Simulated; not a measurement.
# ScIr2: one candidate structure

Aim: relax ScIr2 from this start, CaCl2 type (Pnnm, No. 58), and see where it ends.

Method: DFT PBE, scalar-relativistic, plane waves, PAW.

### 1 The system as given

It takes space group Pnnm (No. 58, orthorhombic). The conventional cell has a = 5.276 Å, b = 5.437 Å, c = 3.551 Å, α = 90.00°, β = 90.00°, γ = 90.00°. Sc (site symmetry 2/m) has 6 Ir at 2.29 to 2.34 Å as nearest neighbours. Ir (site symmetry m) is surrounded by 3 Sc at 2.29 to 2.34 Å.

Coordinates:

```cif
data_structure
_symmetry_space_group_name_H-M 'Pnnm'
_symmetry_Int_Tables_number 58
_cell_length_a 5.2765
_cell_length_b 5.4371
_cell_length_c 3.5515
_cell_angle_alpha 90.000
_cell_angle_beta 90.000
_cell_angle_gamma 90.000
_cell_volume 101.89
loop_
_atom_site_label
_atom_site_type_symbol
_atom_site_symmetry_multiplicity
_atom_site_Wyckoff_symbol
_atom_site_fract_x
_atom_site_fract_y
_atom_site_fract_z
_atom_site_occupancy
Sc1 Sc 2 a 0.50000 0.50000 0.50000 1
Ir1 Ir 4 g 0.22500 0.82500 0.50000 1
```

### 2 A first look at the start

The input, input.yaml:

```yaml
crystal:
  lattice:
    - [5.2764695097, 0.0, 0.0]
    - [0.0, 5.4371312416, 0.0]
    - [0.0, 0.0, 3.5514698623]
  atoms:
    - { symbol: Sc, position: [0.5, 0.5, 0.5] }
    - { symbol: Sc, position: [0.0, 0.0, 0.0] }
    - { symbol: Ir, position: [0.225, 0.825, 0.5] }
    - { symbol: Ir, position: [0.725, 0.675, 0.0] }
    - { symbol: Ir, position: [0.775, 0.175, 0.5] }
    - { symbol: Ir, position: [0.275, 0.325, 0.0] }
basis:
  ecutwfc: 420
kpoints:
  mp_grid: { grid: [4, 4, 6] }
hamiltonian:
  xc: pbe
scf:
  occupations: { method: gaussian, width: 0.1 }
  lower_state_search: "off"
output:
  forces: true
  stress: true
  eigenvalues: true
```

The run is started by

```
$ dft run input.yaml --threads 1 --pin off --max-ram 2560MiB --backend cpu --events-out ev --progress --plain --runs-dir out
```

Output, cut to the lines that bear on the results:

```text
Warning: RAYON_NUM_THREADS=1 ignored (pool sized by the plan → 1); use --threads N
[...]
Pseudopotentials: kind: paw
Pseudopotential: Sc, paw, valence charge 11, recommended cutoff 420 eV (normal), Sc.paw
Pseudopotential: Ir, paw, valence charge 17, recommended cutoff 420 eV (normal), Ir.paw
Functional definition: PBE
[...]
Crystal: 6 atoms, lattice volume = 101.888 Å³
Basis set: ecut = 420 eV, 1957 PW (Γ), exchange–correlation on 72×80×48 points (8 copies of the dense FFT grid, shifted against one another)
Bands: 54, of which v1, the nominal top of the filled ones, is band 45 counted from 1 (44 counted from 0)
Symmetry: 8 space group operations
Space group: Pnnm (ITA 58), of the structure as read, at distance tolerance 4.7e-5 Å
[...]
SCF converged after 6 iterations
Free energy (F): -52002.879111 eV
[...]
E sigma→0 (E₀):  -52002.863294 eV
Entropy (-TS):   -0.031634 eV (-5.272 meV/atom)
Fermi energy:    17.451862 eV
[...]
--- Forces (eV/Å), atoms counted from 1 ---
  atom   1  Sc     0.00000000     0.00000000     0.00000000
  atom   2  Sc     0.00000000     0.00000000     0.00000000
  atom   3  Ir     1.35719038     0.38411561     0.00000000
  atom   4  Ir     1.35719038    -0.38411561     0.00000000
  atom   5  Ir    -1.35719038    -0.38411561     0.00000000
  atom   6  Ir    -1.35719038     0.38411561     0.00000000
[...]
--- Stress (GPa, compression-positive) ---
       29.091159       0.000000       0.000000
        0.000000      28.881654       0.000000
        0.000000       0.000000      42.682467
  P = ⅓ Tr σ = 33.5518 GPa (335.518 kbar)
--- Band table (eV; the first three rows and the last of 36) ---
[...]
```

It took 17 s on 1 thread of Intel Xeon Platinum 8259CL at 2.50GHz (Skylake/Cascade Lake), shared host; peak memory 0.49 GiB.

The probe gives pressure 33.6 GPa, largest force 1.41 eV/Å, gap on this mesh none (metal). With stress or forces this large, a rough relaxation on a coarse mesh goes ahead of the careful one.

(Part 1 of 4 ends here.)
